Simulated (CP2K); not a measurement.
# GeH2Br (SMILES [GeH2][Br]) at IPEA1-xTB

Aim: the vertical electron affinity of GeH2Br at IPEA1-xTB, from 2 runs. 

The calculation is run with CP2K 2026.2.

2 further runs of the same task are left out: 1 that didn't finish, 1 set aside as unsound or not needed.

## Step 1: The structure to begin with

GeH2Br has 4 atoms, charge 0, and is taken as a doublet. As SMILES, `[GeH2][Br]`. The coordinates come from a PBE0-D4/def2-TZVP relaxation.

Bond lengths: Ge1–Br2 2.308 Å, Ge1–H3 1.545 Å, Ge1–H4 1.546 Å. Angles: Br2–Ge1–H3 107.1°, Br2–Ge1–H4 107.1°, H3–Ge1–H4 111.8°.

## Step 2: Energy and gradient at IPEA1-xTB

File molecule.pdb:

```
HETATM    1 Ge   MOL A   1       0.070  -0.434  -0.288  1.00  0.00          GE
HETATM    2 Br   MOL A   1       1.030   0.294   1.681  1.00  0.00          BR
HETATM    3 H    MOL A   1      -1.452  -0.535  -0.040  1.00  0.00           H
HETATM    4 H    MOL A   1       0.407   0.615  -1.373  1.00  0.00           H
END
```

File calc.inp:

```
&GLOBAL
 PROJECT_NAME calc
 RUN_TYPE ENERGY_FORCE
 PRINT_LEVEL MEDIUM
&END
&FORCE_EVAL
 METHOD QS
 &DFT
  CHARGE 0
  MULTIPLICITY 2
  UNRESTRICTED_KOHN_SHAM T
  &QS
   METHOD XTB
   EPS_DEFAULT 1.0E-10
   &XTB
    GFN_TYPE TBLITE
    &TBLITE
     METHOD IPEA1
    &END
    CHECK_ATOMIC_CHARGES F
   &END
  &END
  &POISSON
   PERIODIC NONE
   POISSON_SOLVER ANALYTIC
  &END
  &SCF
   SCF_GUESS ATOMIC
   EPS_SCF 1.0E-06
   MAX_SCF 150
   ADDED_MOS 8
   &DIAGONALIZATION
    ALGORITHM STANDARD
   &END
   &MIXING
    METHOD DIRECT_P_MIXING
    ALPHA 0.4
   &END
  &END
  &PRINT
   &MOMENTS
    PERIODIC F
    REFERENCE COM
    MAX_MOMENT 1
   &END
   &MO ON
    ENERGIES T
    OCCUPATION_NUMBERS T
    NDIGITS 6
    &EACH
     QS_SCF 0
    &END
    ADD_LAST NUMERIC
   &END
   &HIRSHFELD OFF
   &END
  &END
 &END
 &SUBSYS
  &CELL
   ABC [angstrom] 10.5 9.1 11.1
   PERIODIC NONE
  &END
  &TOPOLOGY
   COORD_FILE_NAME molecule.pdb
   COORD_FILE_FORMAT PDB
   CONN_FILE_FORMAT OFF
   &CENTER_COORDINATES
   &END
  &END
 &END
 &PRINT
  &FORCES ON
  &END
 &END
&END
```

Started as:

```console
$ OMP_NUM_THREADS=1 cp2k.psmp -i calc.inp > calc.out 2>&1
```

The log of the run:

```text
CP2K| version string:                                       CP2K version 2026.2
 CP2K| Input file name                                                  calc.inp

 GLOBAL| Basis set file name                                           BASIS_SET
 GLOBAL| Potential file name                                           POTENTIAL
 GLOBAL| Coordinate file name                                       molecule.pdb
 GLOBAL| Method name                                                        CP2K
 GLOBAL| Project name                                                       calc
 GLOBAL| Run type                                                   ENERGY_FORCE
 GLOBAL| FFT library                                                       FFTW3
 GLOBAL| Diagonalization library                                       ScaLAPACK
 GLOBAL| Global print level                                               MEDIUM
 GLOBAL| Total number of message passing processes                             1
 GLOBAL| Number of threads for this process                                    1
 GLOBAL| CPU model name                                                  UNKNOWN

 CELL| Volume [angstrom^3]:                                          1060.605000
 CELL| Vector a [angstrom]:      10.500     0.000     0.000   |a| =    10.500000
 CELL| Vector b [angstrom]:       0.000     9.100     0.000   |b| =     9.100000
 CELL| Vector c [angstrom]:       0.000     0.000    11.100   |c| =    11.100000
 CELL| Angle (b,c), alpha [degree]:                                    90.000000
 CELL| Angle (a,c), beta  [degree]:                                    90.000000
 CELL| Angle (a,b), gamma [degree]:                                    90.000000
 CELL| Numerically orthorhombic:                                             YES
 CELL| Periodicity                                                          NONE

                  #####   #####        #     #   #     #       #
                 #     # #     #      #    ##### #     #   # #####  ####
                 #     # #           #       #   ###   #       #   #    #
                 #     #  #####     #        #   #  #  #   #   #   ######
                 #   # #       #   #         #   #   # #   #   #   #
                 #    #  #     #  #          #   #  #  # # #   #    #   #
                  #### #  #####  #           #   ###   ##  #   #     ###

                                   IPEA1-xTB
                                 Version 0.0

 xTB| Parameter file                                             xTB1_parameters
 xTB| Basis expansion STO-NG                                                   6
 xTB| Basis expansion STO-NG for Hydrogen                                      4
 xTB| Repulsive pair potential accuracy                               0.1000E-09
 xTB| Repulsive enhancement factor                                      0.000000
 xTB| Halogen interaction potential                                            T
 xTB| Halogen interaction potential cutoff radius                         20.000
 xTB| Nonbonded interactions                                                   F
 xTB| vdW potential type:                                              DFTD3(BJ)
 xTB| D3 Dispersion: Parameter                                         dftd3.dat
 xTB| Huckel constants ks kp kd                        1.850     2.250     2.000
 xTB| Huckel constants ksp k2sh                                  2.080     2.850
 xTB| Mataga-Nishimoto exponent                                            2.000
 xTB| Repulsion potential exponent                                         1.500
 xTB| Coordination number scaling kcn(s) kcn(p) kc     0.006    -0.003    -0.005
 xTB| Electronegativity scaling                                           -0.007
 xTB| Halogen potential scaling kxr kx2                          1.300     0.440
 xTB| SCC mixer:                                                       AUTO
 xTB| tblite accuracy:                                                 1.000E+00
 xTB| tblite SCC mixer damping:                                            0.400
 xTB| tblite SCC mixer iterations:                                           250
 xTB| tblite SCC mixer memory:                                               250
 xTB| tblite SCC mixer solver:                                         GVD
 xTB| tblite SCC mixer omega0:                                         1.000E-02
 xTB| tblite SCC mixer min weight:                                     1.000E+00
 xTB| tblite SCC mixer max weight:                                     1.000E+05
 xTB| tblite SCC mixer weight factor:                                  1.000E-02

 ATOMIC KIND INFORMATION

  1. Atomic kind: GE                                    Number of atoms:       1

     Orbital Basis Set                                                 GE_STO-6G

       Number of orbital shell sets:                                           3
       Number of orbital shells:                                               3
       Number of primitive Cartesian functions:                               16
       Number of Cartesian basis functions:                                   10
       Number of spherical basis functions:                                    9
       Norm type:                                                              3

     AE Potential information for                                      Germanium
       Gaussian exponent of the core charge distribution:               1.343725
       Electronic configuration (s p d ...):                       2   2   0   0

  2. Atomic kind: BR                                    Number of atoms:       1

[... 101 lines left out ...]
 Number of orbital functions:                                                 22
 Number of independent orbital functions:                                     22

 SCF WAVEFUNCTION OPTIMIZATION

  Step     Update method      Time    Convergence         Total energy    Change
  ------------------------------------------------------------------------------
     1 TBLite/Diag 0.40E+00    0.0     0.29781598        -6.1942542203 -6.19E+00
     2 TBLite/Diag 0.40E+00    0.0     0.81170373        -5.1505425611  1.04E+00
     3 TBLite/Diag 0.40E+00    0.0     0.69131574        -7.1925024051 -2.04E+00
     4 TBLite/Diag 0.40E+00    0.0     0.01031532        -7.2062045220 -1.37E-02
     5 TBLite/Diag 0.40E+00    0.0     0.02800924        -7.2365412251 -3.03E-02
     6 TBLite/Diag 0.40E+00    0.0     0.01397149        -7.2438131629 -7.27E-03
     7 TBLite/Diag 0.40E+00    0.0     0.01626050        -7.2463713980 -2.56E-03
     8 TBLite/Diag 0.40E+00    0.0     0.00027445        -7.2463760082 -4.61E-06
     9 TBLite/Diag 0.40E+00    0.0     0.00104304        -7.2463928905 -1.69E-05
    10 TBLite/Diag 0.40E+00    0.0     0.00012395        -7.2463932825 -3.92E-07
    11 TBLite/Diag 0.40E+00    0.0     0.00007605        -7.2463933429 -6.03E-08
    12 TBLite/Diag 0.40E+00    0.0     0.00000627        -7.2463933430 -8.74E-11
    13 TBLite/Diag 0.40E+00    0.0     0.00000082        -7.2463933430 -1.16E-11

  *** SCF run converged in    13 steps ***

  Core Hamiltonian energy:                                     -7.27467863195319
  Repulsive potential energy:                                   0.03014467752968
  Electrostatic energy:                                         0.00341700026728
  Self-consistent dispersion energy:                            0.00000000000000
  Non-self consistent dispersion energy:                       -0.00092682376778
  Correction for halogen bonding:                               0.00000000000000
  Electronic entropic energy:                                  -0.00000356844498
  Fermi energy:                                                -0.41348151739759

  Total energy:                                                -7.24639334298986
  Total energy (extrapolated to T->0):                         -7.24639155876737

 MULLIKEN POPULATION ANALYSIS

 # Atom  Element  Kind  Atomic population (alpha,beta)   Net charge  Spin moment
      1   GE         1           2.464207     1.700460    -0.164667     0.763747
      2   BR         2           3.511744     3.421383     0.066873     0.090362
      3   H          3           0.511897     0.439182     0.048922     0.072715
      4   H          3           0.511955     0.439173     0.048872     0.072783
 # Total charge and spin         6.999803     6.000197    -0.000000

 TB_DIPOLE| Dipole type                                             non-periodic
 TB_DIPOLE| Ref. Point [Bohr]      11.37534009       8.42542325      11.56601319
 TB_DIPOLE| Moment [a.u.]           0.01173417       0.17954204       0.17154817
 TB_DIPOLE| Moment [Debye]          0.02982529       0.45635031       0.43603191
 TB_DIPOLE| Derivative [a.u.]       0.00000000       0.00000000       0.00000000

 MO| ALPHA EIGENVALUES AND OCCUPATION NUMBERS
 MO|
 MO|  Index      Eigenvalue [a.u.]        Eigenvalue [eV]             Occupation
 MO|      1              -0.793988             -21.605520               1.000000
 MO|      2              -0.650912             -17.712223               1.000000
 MO|      3              -0.553262             -15.055035               1.000000
[... 18 lines of this table left out ...]
 MO|     22               1.457731              39.666872               0.000000
 MO| Sum:                                                               6.999803
 MO| E(Fermi):           -0.413482 a.u.        -11.251404 eV

 MO| BETA EIGENVALUES AND OCCUPATION NUMBERS
 MO|
 MO|  Index      Eigenvalue [a.u.]        Eigenvalue [eV]             Occupation
 MO|      1              -0.790297             -21.505063               1.000000
 MO|      2              -0.634280             -17.259635               1.000000
 MO|      3              -0.541627             -14.738416               1.000000
[... 10 lines of this table left out ...]
 MO|     14              -0.105773              -2.878226               0.000000
 MO| Sum:                                                               6.000197
 MO| E(Fermi):           -0.413482 a.u.        -11.251404 eV

 ENERGY| Total FORCE_EVAL ( QS ) energy [hartree]             -7.246393342989857

 FORCES| Atomic forces [hartree/bohr]
 FORCES|   Atom     x               y               z               |f|
 FORCES|      1 -5.95790250E-03  6.84967364E-03 -2.90126221E-03   9.53057992E-03
 FORCES|      2 -4.84625094E-03 -1.48337681E-03 -8.07328631E-03   9.53228759E-03
 FORCES|      3  1.97041047E-02  6.25161648E-03 -4.86967443E-03   2.12378949E-02
 FORCES|      4 -8.89995121E-03 -1.16179133E-02  1.58442229E-02   2.15690622E-02
 FORCES| Sum    -5.37764278E-17  3.29597460E-17 -1.21430643E-16
 FORCES| Total atomic force                                       1.36834390E-16

 MEMORY| Estimated peak process memory [MiB]                                 143

 -------------------------------------------------------------------------------
 ----                             MULTIGRID INFO                            ----
 -------------------------------------------------------------------------------
 total grid count     :          1892              cutoff [a.u.]            1.00

 -------------------------------------------------------------------------------
 -                                                                             -
 -                                T I M I N G                                  -
 -                                                                             -
 -------------------------------------------------------------------------------
 SUBROUTINE                       CALLS  ASD         SELF TIME        TOTAL TIME
                                MAXIMUM       AVERAGE  MAXIMUM  AVERAGE  MAXIMUM
 CP2K                                 1  1.0    0.004    0.004    0.061    0.061
 qs_forces                            1  2.0    0.000    0.000    0.048    0.048
 qs_energies                          1  3.0    0.000    0.000    0.045    0.045
 scf_env_do_scf                       1  4.0    0.000    0.000    0.040    0.040
 scf_env_do_scf_inner_loop           13  5.0    0.002    0.002    0.040    0.040
 qs_scf_new_mos                      13  6.0    0.000    0.000    0.034    0.034
 cp_dbcsr_plus_fm_fm_t               30  7.9    0.000    0.000    0.023    0.023
 calculate_dm_sparse                 28  7.0    0.000    0.000    0.022    0.022
 dbcsr_multiply_generic              30  8.9    0.001    0.001    0.018    0.018
 make_m2s                            60  9.9    0.001    0.001    0.009    0.009
 qs_init_subsys                       1  2.0    0.002    0.002    0.007    0.007
 copy_dbcsr_to_fm                    52  7.4    0.000    0.000    0.007    0.007
 qs_diis_b_step                      12  7.0    0.000    0.000    0.006    0.006
 dbcsr_complete_redistribute        111  9.2    0.003    0.003    0.006    0.006
 copy_fm_to_dbcsr                    59  8.9    0.000    0.000    0.005    0.005
 -------------------------------------------------------------------------------

 -------------------------------------------------------------------------------
```

It took 0.44 s on 1 thread of Arm Neoverse N1, shared host; peak memory 0.14 GiB.

[end of part 1 of 2]
